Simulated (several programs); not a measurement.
What each method gives for CSiHF (chair-type functionalised monolayer)

A free-standing chair-type functionalised monolayer of CSiHF, relaxed with r2SCAN in the unnamed code, was computed with several methods. In-plane lattice: a = 3.104 Å, b = 3.104 Å, γ = 120.0°; thickness between the outer nuclei 3.24 Å. C is surrounded by 1 H at 1.10 Å and 3 Si at 1.88 Å; Si is surrounded by 1 F at 1.58 Å and 3 C at 1.88 Å; H is surrounded by 1 C at 1.10 Å; F is surrounded by 1 Si at 1.58 Å. The calculation is spin-unpolarised, and the structure need not be a phase that has been made.

```cif
data_structure
_symmetry_space_group_name_H-M 'P 1'
_symmetry_Int_Tables_number 1
_cell_length_a 3.1038
_cell_length_b 3.1038
_cell_length_c 30.0703
_cell_angle_alpha 90.000
_cell_angle_beta 90.000
_cell_angle_gamma 120.000
_cell_volume 250.87
loop_
_atom_site_label
_atom_site_type_symbol
_atom_site_fract_x
_atom_site_fract_y
_atom_site_fract_z
_atom_site_occupancy
C1 C 0.33333 0.66667 0.34202 1
Si1 Si 0.66667 0.33333 0.32353 1
H1 H 0.33333 0.66667 0.37863 1
F1 F 0.66667 0.33333 0.27094 1
```
The sheet repeats along a and b alone.

Gaps and times are for a single point on this cell. Times are rough, from shared hosts (Arm Neoverse N1; Arm Neoverse V2), and each method has its own mesh and cell size. PM6 (MOPAC), PM7 (MOPAC), GFN1-xTB (tblite), GFN2-xTB (tblite) treat a cluster of cells at its zone centre, which samples few k points: where these miss a band edge, the gap comes out too large for that reason alone. Gaps from k meshes are read at a limited set of points (mesh, symmetry points, PBE's band edges), so each method's own least gap may be somewhat smaller. xTB and the PM methods were fitted mostly to molecules, and can miss a solid's gap by electronvolts. Minimal bases can be far off for gaps. Times of the plane-wave rungs are withheld (a dash), since they come from other jobs, hosts and meshes; the meshes of hybrids and Hartree-Fock don't converge their gaps to the digits shown. GLLB-SC's gap includes the derivative discontinuity. d marks a direct gap, i an indirect one (no mark: not told apart).

```tsv
method	kind	gap (eV)	atoms computed	processor time
GFN1-xTB (tblite)	tight binding	5.06	cluster	–
PM6 (MOPAC)	semi-empirical	10.57	cluster	–
GFN2-xTB (tblite)	tight binding	4.35	cluster	–
PM7 (MOPAC)	semi-empirical	9.62	cluster	–
light PBE (260 eV, its own mesh)	light plane-wave	3.44 d	4	5 s
PBE/single zeta (GPAW)	small basis	5.67 d	4	–
LDA	semilocal	3.56 d	4	–
PBE	semilocal	3.49 d	4	–
r2SCAN	semilocal	4.17 d	4	–
GLLB-SC (GPAW)	model potential	6.87	4	–
HSE06	hybrid	4.38 d	4	–
PBE0	hybrid	5.01 d	4	–
r2SCANh	hybrid	4.67 d	4	–
Hartree-Fock	exact exchange	8.08 d	4	–
```

Against HSE06 (4.38 eV) the nearest gap at the points sampled is that of GFN2-xTB (tblite) (-0.03 eV) and the farthest that of PM6 (MOPAC) (+6.19 eV). HSE06 is only a yardstick of convenience: for gaps this wide it usually falls short of measured ones, so a larger value can be the better one.
